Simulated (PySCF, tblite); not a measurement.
# C₃H₉B₂BrN₂: geometry, infrared bands and NMR shifts

Wanted: the infrared bands and NMR shifts of C₃H₉B₂BrN₂ (`B[C@@H](/C=C\Br)B(N)N`), by calculation.

Computed with tblite 0.8.0 and PySCF 2.14.0, with density-fitted response routines of our own, on a single molecule in the gas phase. Atoms count from 0, in the outputs and in this text.

### Step 1. The molecule as given

17 atoms, charge 0, multiplicity 1; geometry from: force field or distance geometry start.

Bonds of the start (Å): B0–C1 1.59, C1–C2 1.52, C2–C3 1.33, C3–Br4 1.94, C1–B5 1.60, B5–N6 1.53, B5–N7 1.52, B0–H8 1.18, B0–H9 1.18, C1–H10 1.12, C2–H11 1.08, C3–H12 1.08, N6–H13 1.04, N6–H14 1.05, N7–H15 1.05, N7–H16 1.05.

### Step 2. Geometry optimisation with GFN2-xTB

The job: settings as JSON, then the geometry in Å.

```
{"job": {"kind": "relax", "xc": "GFN2-xTB", "basis": "xTB"}, "charge": 0, "multiplicity": 1}
B      0.046300    -1.717400    -1.226300
C      0.261500    -0.684300    -0.036000
C      1.603200     0.011500    -0.171700
C      2.292900     0.509400     0.853400
Br     1.733100     0.345400     2.698900
B     -0.934500     0.372200    -0.009800
N     -1.064700     1.392400    -1.136600
N     -1.956700     0.347600     1.115600
H     -0.736700    -2.593300    -1.074600
H      0.202500    -1.346300    -2.331500
H      0.242900    -1.289900     0.906300
H      1.982300     0.191300    -1.172200
H      3.221900     1.022400     0.679300
H     -2.003900     1.249000    -1.563400
H     -1.065800     2.345200    -0.690700
H     -1.452100     0.468200     2.024600
H     -2.379300    -0.611300     1.124800
```

Run with:

```
OMP_NUM_THREADS=1 python probes_run.py task.json out
```

This one command runs all jobs of the session in turn.

The log of the run:

```text
step      E/eV     max force
  0    -635.28870    1.744
  1    -635.53041    1.272
  2    -635.68771    0.857
  3    -635.71835    0.817
  4    -635.74325    0.426
  5    -635.75558    0.188
  6    -635.75818    0.170
  7    -635.76339    0.136
  8    -635.76530    0.107
  9    -635.76830    0.140
 10    -635.77213    0.229
 11    -635.77930    0.325
 12    -635.78983    0.338
 13    -635.80538    0.348
 14    -635.82845    0.569
 15    -635.86624    0.931
 16    -635.94273    1.153
 17    -636.06002    1.321
 18    -635.96283    3.504
 19    -636.04674    2.477
 20    -636.28311    1.638
 21    -636.41396    0.711
 22    -636.52289    0.981
 23    -636.65438    2.105
 24    -636.81265    1.343
 25    -636.90595    0.924
 26    -636.94201    0.902
 27    -636.99672    0.899
 28    -637.04329    0.611
 29    -637.07379    0.438
 30    -637.09140    0.348
 31    -637.10755    0.338
 32    -637.11717    0.243
 33    -637.12631    0.233
 34    -637.13403    0.241
 35    -637.14083    0.215
 36    -637.14700    0.175
 37    -637.15278    0.170
 38    -637.15995    0.207
 39    -637.16576    0.210
 40    -637.17000    0.135
 41    -637.17322    0.126
 42    -637.17628    0.134
 43    -637.17969    0.180
 44    -637.18295    0.159
 45    -637.18558    0.127
 46    -637.18765    0.148
 47    -637.18984    0.144
 48    -637.19255    0.127
 49    -637.19603    0.131
 50    -637.19800    0.148
 51    -637.20030    0.136
 52    -637.20232    0.118
 53    -637.20396    0.060
 54    -637.20472    0.062
 55    -637.20515    0.065
 56    -637.20561    0.065
 57    -637.20628    0.069
 58    -637.20707    0.053
 59    -637.20765    0.043
 60    -637.20801    0.038
 61    -637.20837    0.040
 62    -637.20889    0.055
 63    -637.20955    0.065
 64    -637.21021    0.071
 65    -637.21076    0.058
 66    -637.21118    0.049
 67    -637.21152    0.047
 68    -637.21179    0.040
 69    -637.21203    0.036
 70    -637.21230    0.033
 71    -637.21261    0.037
 72    -637.21285    0.038
 73    -637.21302    0.045
 74    -637.21319    0.056
 75    -637.21343    0.062
 76    -637.21377    0.054
 77    -637.21409    0.036
 78    -637.21427    0.023
 79    -637.21437    0.027
 80    -637.21447    0.032
 81    -637.21458    0.031
 82    -637.21469    0.023
 83    -637.21478    0.021
 84    -637.21488    0.027
 85    -637.21505    0.034
 86    -637.21532    0.046
 87    -637.21564    0.045
 88    -637.21589    0.035
 89    -637.21604    0.031
 90    -637.21617    0.026
 91    -637.21634    0.032
 92    -637.21655    0.034
 93    -637.21674    0.029
 94    -637.21688    0.025
 95    -637.21702    0.027
 96    -637.21722    0.036
 97    -637.21755    0.049
 98    -637.21799    0.051
 99    -637.21839    0.043
100    -637.21869    0.040
101    -637.21895    0.040
102    -637.21926    0.040
103    -637.21955    0.040
104    -637.21977    0.035
105    -637.21993    0.029
106    -637.22010    0.029
107    -637.22035    0.042
108    -637.22075    0.063
109    -637.22115    0.058
110    -637.22142    0.037
111    -637.22157    0.026
112    -637.22166    0.024
113    -637.22176    0.025
114    -637.22188    0.026
115    -637.22199    0.032
116    -637.22207    0.023
117    -637.22210    0.013
118    -637.22212    0.011
119    -637.22213    0.010
120    -637.22216    0.017
121    -637.22219    0.016
122    -637.22222    0.009
```

Hardware: 1 thread of Arm Neoverse V1, shared host.

Relaxation path: (not every step is listed)

```
step  energy from step 0 (eV)  largest force (eV/Å)
   0                   0.0000                1.7441
   1                  -0.2417                1.2715
   2                  -0.3990                0.8566
   3                  -0.4297                0.8167
   4                  -0.4546                0.4259
   5                  -0.4669                0.1885
   6                  -0.4695                0.1699
   7                  -0.4747                0.1361
   8                  -0.4766                0.1072
  18                  -0.6741                3.5038
  28                  -1.7546                0.6112
  38                  -1.8713                0.2072
  48                  -1.9039                0.1271
  58                  -1.9184                0.0528
  68                  -1.9231                0.0404
  78                  -1.9256                0.0232
  88                  -1.9272                0.0351
  98                  -1.9293                0.0514
 108                  -1.9321                0.0632
 117                  -1.9334                0.0134
 118                  -1.9334                0.0115
 119                  -1.9334                0.0103
 120                  -1.9335                0.0166
 121                  -1.9335                0.0158
 122                  -1.9335                0.0094
```

Close pairs (by a distance rule), those that changed most:

```
  bond  before (Å)  after (Å)  change (Å)
 B5–N6       1.526      1.401      -0.125
 B5–N7       1.521      1.397      -0.124
N6–H14       1.052      1.005      -0.047
N7–H16       1.048      1.003      -0.045
 C1–B5       1.596      1.639      +0.043
N7–H15       1.047      1.005      -0.042
N6–H13       1.042      1.003      -0.039
 B0–C1       1.591      1.553      -0.038
```

The final coordinates are the input of the step that follows.

### Step 3. Vibrational analysis with GFN2-xTB

The job: settings as JSON, then the geometry in Å.

```
{"job": {"kind": "ir", "xc": "GFN2-xTB", "basis": "xTB"}, "charge": 0, "multiplicity": 1}
B     -0.125178    -1.578772    -1.243094
C      0.269308    -0.690687    -0.032048
C      1.505031     0.112812    -0.164339
C      2.399436     0.347643     0.783499
Br     2.239822    -0.317271     2.558085
B     -1.002306     0.337009     0.082341
N     -1.220122     1.299529    -0.911510
N     -1.832885     0.254805     1.202266
H     -0.834275    -2.493820    -1.078047
H      0.241481    -1.319109    -2.325202
H      0.291559    -1.237752     0.911596
H      1.699096     0.555274    -1.133819
H      3.295521     0.929648     0.648121
H     -0.669754     1.364953    -1.746965
H     -1.958252     1.979794    -0.869299
H     -2.619049     0.861775     1.354781
H     -1.686431    -0.393800     1.953725
```

The log of the run:

```text
mode    cm-1     km/mol
  1      18.8      1.26
  2      24.7      1.58
  3     115.9      0.46
  4     142.8      2.11
  5     173.4      2.04
  6     224.1      1.25
  7     290.8      0.92
  8     341.0      1.71
  9     371.6      5.38
 10     392.1      6.80
 11     417.9      1.46
 12     450.3      5.75
 13     476.0     76.48
 14     496.6    299.75
 15     514.7     30.70
 16     524.3      9.24
 17     630.3      4.19
 18     700.3     18.90
 19     764.6     34.80
 20     802.8      7.16
 21     809.7      6.15
 22     835.0    114.52
 23     874.5      5.92
 24     891.6     44.93
 25    1004.7     40.18
 26    1073.9     57.83
 27    1111.0     29.26
 28    1190.3     20.89
 29    1208.5    161.49
 30    1221.9    223.29
 31    1259.8     25.74
 32    1321.5     91.12
 33    1406.2    175.93
 34    1534.4     52.69
 35    1536.1    261.03
 36    1657.6     37.76
 37    2621.3    146.30
 38    2660.5    137.26
 39    2977.4     48.89
 40    3037.3     22.21
 41    3092.5     21.25
 42    3508.0      2.82
 43    3513.5      1.50
 44    3555.6      2.81
 45    3566.4      3.23
```

Which atoms move in the most intense modes:

```
cm⁻¹  km/mol                                  atoms
 497   299.8                     H16 40 %, H13 32 %
 835   114.5              H9 28 %, H8 23 %, B0 19 %
1208   161.5    H9 19 %, H11 18 %, H8 14 %, B5 13 %
1222   223.3                                B5 44 %
1406   175.9                                B5 58 %
1536   261.0  H15 21 %, H16 20 %, H14 14 %, N7 13 %
2621   146.3                       H9 79 %, H8 16 %
2660   137.3              H8 76 %, H9 13 %, B0 10 %
```

### Step 4. Shielding tensors: PBE0/pcSseg-1

Same as in step 3 but for these lines:

```diff
@@ -1,2 +1,2 @@
-{"job": {"kind": "ir", "xc": "GFN2-xTB", "basis": "xTB"}, "charge": 0, "multiplicity": 1}
+{"job": {"kind": "nmr", "xc": "PBE0", "basis": "pcSseg-1"}, "charge": 0, "multiplicity": 1}
 B     -0.125178    -1.578772    -1.243094
```

With the program's defaults for keys left out, this is: GIAO PBE0/pcSseg-1 NMR shielding, non-relativistic, gas phase.

The log of the run:

```text
coarse grid: 65720 points
cycle   1  E = -2852.1211181220  dE = -2.879e-01  |g| = 8.737e-01  |ddm| = 3.759e+00
cycle   2  E = -2852.0922947734  dE =  2.882e-02  |g| = 7.565e-01  |ddm| = 9.714e-01
cycle   3  E = -2852.1916602992  dE = -9.937e-02  |g| = 2.150e-01  |ddm| = 7.378e-01
cycle   4  E = -2852.2016979231  dE = -1.004e-02  |g| = 7.954e-02  |ddm| = 2.338e-01
cycle   5  E = -2852.2031375467  dE = -1.440e-03  |g| = 1.584e-02  |ddm| = 6.751e-02
cycle   6  E = -2852.2031933847  dE = -5.584e-05  |g| = 2.783e-03  |ddm| = 1.497e-02
cycle   7  E = -2852.2031951425  dE = -1.758e-06  |g| = 1.131e-03  |ddm| = 4.249e-03
final grid: 139448 points
cycle   8  E = -2852.2032698744  dE =  4.052e-08  |g| = 1.429e-03  |ddm| = 3.405e-03
cycle   9  E = -2852.2032694437  dE =  4.307e-07  |g| = 1.916e-03  |ddm| = 3.339e-03
cycle  10  E = -2852.2032703911  dE = -9.474e-07  |g| = 1.641e-04  |ddm| = 2.002e-03
cycle  11  E = -2852.2032703973  dE = -6.205e-09  |g| = 2.069e-05  |ddm| = 1.449e-04
cycle  12  E = -2852.2032703974  dE = -9.368e-11  |g| = 1.266e-05  |ddm| = 3.773e-05
converged SCF energy = -2852.2032703974

GIAO shielding tensors (ppm)
atom      isotropic    diamagn.    paramagn.     s11        s22        s33       span
  0 B       20.982     192.308    -171.326    -51.068    -13.414    127.429    178.498
  1 C      130.263     252.698    -122.434     78.631    137.052    175.106     96.475
  2 C       37.673     256.122    -218.449    -77.523     51.393    139.149    216.672
  3 C       67.976     249.779    -181.803    -15.468    101.312    118.084    133.552
  4 Br    2220.555    3124.184    -903.630   1651.322   2219.256   2791.086   1139.764
  5 B       77.782     194.286    -116.505     48.467     75.962    108.917     60.450
  6 N      193.122     317.832    -124.710    135.628    206.343    237.394    101.766
  7 N      197.315     315.942    -118.627    150.503    196.305    245.136     94.633
  8 H       24.291      29.708      -5.417     17.218     27.218     28.436     11.219
  9 H       24.308      30.413      -6.104     16.741     27.280     28.904     12.163
 10 H       27.549      33.308      -5.759     23.059     26.420     33.170     10.111
 11 H       24.701      32.496      -7.795     21.762     24.716     27.624      5.862
 12 H       25.861      29.293      -3.431     19.888     26.973     30.723     10.835
 13 H       29.528      32.847      -3.319     23.106     28.489     36.989     13.883
 14 H       29.401      30.751      -1.350     23.495     26.263     38.445     14.950
 15 H       29.481      30.239      -0.758     23.414     26.293     38.736     15.322
 16 H       29.068      31.764      -2.696     22.914     27.827     36.463     13.549
```

It took 52 s on 1 thread of Arm Neoverse V1, shared host; peak memory 0.85 GiB.

Shifts follow as δ = σ(reference) − σ, with reference shieldings (ppm) from runs at the same level and on the same kind of geometry: 1H TMS 31.72, 13C TMS 186.9, 15N NH3 267.7, 11B BF3·OEt2 100.1, 79Br HBr 2622. The references are single molecules in the gas phase, so shifts against H2O, NH3, PH3, H3PO4 or CFCl3 are not on the usual liquid scales and can be off by tens of ppm. Atoms listed in one row are averaged.

```
             atoms                                  environment  σ (ppm)  δ (ppm)  δ scaled to CDCl3
                C2                                    alkene CH     37.7    149.3              143.8
                C3                                    alkene CH     68.0    118.9               99.3
                C1                 allylic sp3 CH bonded to 2 B    130.3     56.7               53.4
            H8, H9              hydrogen on a boron bonded to C    24.30     7.42                  –
               H11                     hydrogen on an alkene CH    24.70     7.02               6.72
               H12                     hydrogen on an alkene CH    25.86     5.86               5.63
               H10  hydrogen on an allylic sp3 CH bonded to 2 B    27.55     4.17               4.03
H13, H14, H15, H16           hydrogen on a nitrogen bonded to B    29.37     2.35                  –
                B0                       boron bonded to C, 2 H     21.0     79.1                  –
                B5                       boron bonded to C, 2 N     77.8     22.3                  –
               Br4                          bromine bonded to C     2221      401                  –
            N6, N7                    nitrogen bonded to B, 2 H    195.2     72.5                  –
```

The scaled column applies a straight-line fit of computed shieldings to shifts measured in CDCl3, with any fitted terms for Cl, Br or S neighbours (root-mean-square error 0.16 ppm for H, 1.9 ppm for C).

Charges from the same density, by scheme (e):

```
 atoms  Mulliken    IAO  Hirshfeld  ESP fit
    B0      0.19   0.05       0.13     0.22
    C1     -0.55  -0.38      -0.16    -0.05
    C2     -0.11  -0.11      -0.04     0.05
    C3     -0.10  -0.25      -0.07    -0.47
   Br4     -0.15  -0.02      -0.03    -0.04
    B5      0.53   0.33       0.18     0.69
N6, N7     -0.47  -0.58      -0.26    -1.09
```

Mayer bond orders: B0–C1 1.02, C1–C2 1.04, C2–C3 1.88, C3–Br4 1.03, C1–B5 0.80, B5–N6 1.22, B5–N7 1.27.

Orbitals, density, ELF and potential are computed afterwards from the orbital file.

Frontier orbitals at PBE0/pcSseg-1, with the share of their density that lies nearest to each atom:

```
orbital  energy (eV)                                   lies on
   HOMO        -6.60  Br4 31 %; C2, C3 about 22 % each; C1 6 %
   LUMO        -1.07   B0 47 %; H8, H9 about 14 % each; B5 7 %
```

ELF in a plane through or near 4 of the atoms.

Ten even steps from '0' (0.00) to '9' (0.99):
```
0000000000000000000000000000
0000000000000000000000000000
0000000110000000000000000000
0000145665300000000000000000
0001578887630001211230000000
0003678887620015656999100000
0002467666310026878999300000
0000013675100016886897100000
0000025316521232364100000000
0000157438665561623100000000
0000135686637453387310000000
0000012356564111377640000000
0000001137850000025530000000
0000000002200110000000000000
0000000000001673000000000000
0000000000006997100000000000
0000000000002452000000000000
0000000000000000000000000000
0000000000000000000000000000
0000000000000000000000000000
```
The map spans 11.7 Å across and 10.4 Å up, centred on the molecule. Atoms in the plane (x, y in Å): C2 (-1.4, -0.3), C3 (-2.4, 0.5), B5 (1.0, 0.3), H15 (2.4, 1.8).

log10 of the density (e/Å³) in the same plane.

Values, 10 rows by 14 columns:
```
-4.0 -4.0 -4.0 -4.0 -4.0 -4.0 -4.0 -4.0 -4.0 -4.0 -4.0 -4.0 -4.0 -4.0
-4.0 -4.0 -3.0 -2.4 -2.3 -2.7 -3.9 -4.0 -4.0 -4.0 -4.0 -4.0 -4.0 -4.0
-4.0 -2.9 -1.6 -0.8 -0.7 -1.3 -2.4 -2.6 -1.9 -1.7 -1.9 -3.1 -4.0 -4.0
-4.0 -2.6 -1.3 -0.4 -0.2 -1.0 -2.0 -1.6 -0.5 -0.1 -0.4 -2.0 -4.0 -4.0
-4.0 -3.0 -1.5 -0.3  0.7 -0.4 -1.0 -0.8 -0.1 -0.3 -1.3 -2.6 -4.0 -4.0
-4.0 -3.2 -1.8 -0.7  0.0  1.8 -0.1 -0.4  0.0 -0.4 -1.5 -2.9 -4.0 -4.0
-4.0 -4.0 -2.9 -2.0 -1.1 -0.4 -1.0 -1.3 -1.2 -1.2 -1.9 -3.3 -4.0 -4.0
-4.0 -4.0 -4.0 -3.3 -2.4 -2.0 -1.5 -1.3 -1.9 -2.5 -3.3 -4.0 -4.0 -4.0
-4.0 -4.0 -4.0 -4.0 -3.9 -3.0 -2.3 -2.1 -2.6 -3.5 -4.0 -4.0 -4.0 -4.0
-4.0 -4.0 -4.0 -4.0 -4.0 -4.0 -3.6 -3.5 -3.8 -4.0 -4.0 -4.0 -4.0 -4.0
```
The map spans 11.7 Å across and 10.4 Å up, centred on the molecule. Atoms in the plane (x, y in Å): C2 (-1.4, -0.3), C3 (-2.4, 0.5), B5 (1.0, 0.3), H15 (2.4, 1.8).

On the surface of density 0.002 e/bohr³ the electrostatic potential runs from -0.81 V near N7 to 1.75 V near H14.

### Step 5. What came out

```
                                                               quantity                             value
                              strongest single infrared mode (GFN2-xTB)              497 cm⁻¹, 300 km/mol
                                           zero-point energy (GFN2-xTB)                     79.1 kcal/mol
                                 13C shifts against TMS (PBE0/pcSseg-1)            149.3, 118.9, 56.7 ppm
 1H shifts against TMS (PBE0/pcSseg-1, means over atoms taken as alike)  7.42, 7.02, 5.86, 4.17, 2.35 ppm
                            11B shifts against BF3·OEt2 (PBE0/pcSseg-1)                    79.1, 22.3 ppm
                                79Br shifts against HBr (PBE0/pcSseg-1)                           401 ppm
15N shifts against NH3 (PBE0/pcSseg-1, means over atoms taken as alike)                          72.5 ppm
                                  surface potential, least and greatest                -0.81 V and 1.75 V
```

In words: The optimisation took 122 steps and gained 1.934 eV; among the close pairs (by a distance rule), B5–N6 changed most, from 1.526 to 1.401 Å. No mode is imaginary among the 45: a minimum at this level. The strongest single mode, at 497 cm⁻¹, moves mainly H16 and H13. GFN2-xTB is a fitted tight-binding method: band positions and strengths are rough. Its intensities can rank the bands wrongly. C3 stands next to heavy halogen, whose spin-orbit shielding this run leaves out, so the computed shift lies too far downfield, most of all for carbon beside Br or I. At PBE0/pcSseg-1: The largest span, 1140 ppm, is at Br4, where the paramagnetic term is -904 ppm. At PBE0/pcSseg-1, counted by nearest atom on the grid, the HOMO lies on Br4 31 %; C2, C3 about 22 % each, the LUMO on B0 47 %; H8, H9 about 14 % each. Spin-orbit coupling is left out, which matters for shieldings and couplings at and beside the heavy atoms.
